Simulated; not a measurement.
# Hf3NbO: a trial structure relaxed

The task: take a trial cell of Hf3NbO to zero force and stress.

Method: DFT PBE, scalar-relativistic, plane waves, PAW.

1 further run of the same task is left out (set aside as unsound or not needed).

## 1. The system as given

The structure is tetragonal, space group P4/mmm (No. 123). The conventional cell has a = 3.390 Å, b = 3.390 Å, c = 8.275 Å, α = 90.00°, β = 90.00°, γ = 90.00°. Hf (site symmetry 4mm) has 1 Hf at 2.56 Å and 4 Nb at 2.72 Å and 1 O at 2.86 Å as nearest neighbours. Hf (site symmetry 4/mmm) has 4 O at 2.40 Å as nearest neighbours. Nb (site symmetry 4/mmm) is surrounded by 8 Hf at 2.72 Å. O (site symmetry 4/mmm) has 6 Hf at 2.40 to 2.86 Å as nearest neighbours.

Structure file:

```
CELL_PARAMETERS angstrom
3.39012 0.00000 0.00000
0.00000 3.39012 0.00000
0.00000 0.00000 8.27520
ATOMIC_POSITIONS crystal
Hf 0.50000 0.50000 0.15458
Hf 0.50000 0.50000 0.84542
Hf 0.00000 0.00000 0.50000
Nb 0.00000 0.00000 0.00000
O 0.50000 0.50000 0.50000
```

The cell is invented: random cell by space group and Wyckoff sites (P4/mmm, No. 123). Its size is a rough estimate.

## 2. The guess as it stands, on a coarse mesh

The input, input.yaml:

```yaml
crystal:
  lattice:
    - [3.39012292, 0.0, 0.0]
    - [0.0, 3.39012292, 0.0]
    - [0.0, 0.0, 8.27519651]
  atoms:
    - { symbol: Hf, position: [0.5, 0.5, 0.15458362] }
    - { symbol: Hf, position: [0.5, 0.5, 0.84541638] }
    - { symbol: Hf, position: [0.0, 0.0, 0.5] }
    - { symbol: Nb, position: [0.0, 0.0, 0.0] }
    - { symbol: O, position: [0.5, 0.5, 0.5] }
basis:
  ecutwfc: 420
kpoints:
  mp_grid: { grid: [6, 6, 2] }
hamiltonian:
  xc: pbe
scf:
  occupations: { method: gaussian, width: 0.1 }
  lower_state_search: "off"
output:
  forces: true
  stress: true
  eigenvalues: true
```

On the command line:

```console
$ dft run input.yaml --threads 1 --pin off --max-ram 2560MiB --backend cpu --events-out ev --progress --plain --runs-dir out
```

The program printed, cut to the lines that bear on the results:

```text
Warning: RAYON_NUM_THREADS=1 ignored (pool sized by the plan → 1); use --threads N
[...]
Pseudopotentials: kind: paw
Pseudopotential: Hf, paw, valence charge 26, recommended cutoff 420 eV (normal), Hf.paw
Pseudopotential: Nb, paw, valence charge 13, recommended cutoff 420 eV (normal), Nb.paw
Pseudopotential: O, paw, valence charge 6, recommended cutoff 420 eV (normal), O.paw
Functional definition: PBE
[...]
Crystal: 5 atoms, lattice volume = 95.106 Å³
Basis set: ecut = 420 eV, 1855 PW (Γ), exchange–correlation on 48×48×120 points (8 copies of the dense FFT grid, shifted against one another)
Bands: 59, of which v1, the nominal top of the filled ones, is band 49 counted from 1 (48 counted from 0)
Symmetry: 16 space group operations
[...]
SCF converged after 11 iterations
Free energy (F): -52282.904113 eV
[...]
E sigma→0 (E₀):  -52282.891540 eV
Entropy (-TS):   -0.025147 eV (-5.029 meV/atom)
Fermi energy:    17.928646 eV
[...]
--- Forces (eV/Å), atoms counted from 1 ---
  atom   1  Hf     0.00000000     0.00000000     7.16614407
  atom   2  Hf     0.00000000     0.00000000    -7.16614407
  atom   3  Hf     0.00000000    -0.00000000     0.00000000
  atom   4  Nb    -0.00000000    -0.00000000     0.00000000
  atom   5  O      0.00000000    -0.00000000     0.00000000
[...]
--- Stress (GPa, compression-positive) ---
       -0.297612       0.000000       0.000000
        0.000000      -0.297612       0.000000
        0.000000       0.000000      12.943233
  P = ⅓ Tr σ = 4.1160 GPa (41.160 kbar)
--- Band table (eV; the first three rows and the last of 20) ---
[...]
```

It took 8.4 s on 1 thread of Intel Xeon at 2.70GHz, shared host; peak memory 0.44 GiB.

From the probe: pressure 4.1 GPa, largest force 7.17 eV/Å, gap on this mesh none (metal). A cheap, loose relaxation comes first.

[end of part 1 of 3]
